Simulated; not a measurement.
# TlI: properties of a relaxed candidate

Computed with an electronic-structure code (DFT PBE, scalar-relativistic, plane waves, PAW, unless a step's input says otherwise).

## (1) The starting structure

The structure is cubic, space group F-43m (No. 216). The conventional cell has a = 7.945 Å, b = 7.945 Å, c = 7.945 Å, α = 90.00°, β = 90.00°, γ = 90.00°. Around Tl (site symmetry -43m) lie 4 I at 3.44 Å. I (site symmetry -43m) has 4 Tl at 3.44 Å as nearest neighbours.

Coordinates:

```
Tl I
1.0
     0.00000    3.97269    3.97269
     3.97269    0.00000    3.97269
     3.97269    3.97269    0.00000
Tl I
1 1
Direct
  0.00000 0.00000 0.00000
  0.75000 0.75000 0.75000
```

The cell was relaxed beforehand at this level, starting from a generated guess, and another structure or a mixture of phases may lie lower. At a tolerance of 0.02 Å it has space group F-43m (No. 216); it has 62.70 Å³/atom, an uncorrected energy of -0.60 eV/atom over the elements.

## (2) Bands, states and charges

File input.yaml:

```yaml
crystal:
  lattice:
    - [0.0, 3.9726871017, 3.9726871017]
    - [3.9726871017, 0.0, 3.9726871017]
    - [3.9726871017, 3.9726871017, 0.0]
  atoms:
    - { symbol: Tl, position: [0.0, 0.0, 0.0] }
    - { symbol: I, position: [0.75, 0.75, 0.75] }
basis:
  ecutwfc: 420
kpoints:
  mp_grid: { grid: [6, 6, 6] }
  band_path:
    path:
      - [[0.0, 0.0, 0.0], [-0.5, -0.5, 0.0], [-0.375, -0.375, 0.25]]
      - [[-0.375, 0.0, 0.375], [0.0, 0.0, 0.0], [0.0, 0.0, 0.5], [-0.5, -0.25, 0.25], [-0.5, -0.5, 0.0]]
    npoints: 14
hamiltonian:
  xc: pbe
scf:
  occupations: { method: gaussian, width: 0.02 }
  n_extra_bands: 6
output:
  forces: true
  stress: true
  eigenvalues: true
  populations: true
  dos: { projected: true, de: 0.02, nscf_kmesh: { grid: [9, 9, 9] } }
  bader: true
  write_density: true
  write_potential: true
  elf: true
  volumetric_format: npy
```

On the command line:

```
$ dft run input.yaml --threads 1 --pin off --max-ram 2048MiB --backend cpu --events-out ev --progress --plain --runs-dir out
```

Q: Estimate wall time and peak memory on 1 thread of Arm Neoverse V2, shared host.

About 24 s, with a peak of 0.41 GiB.
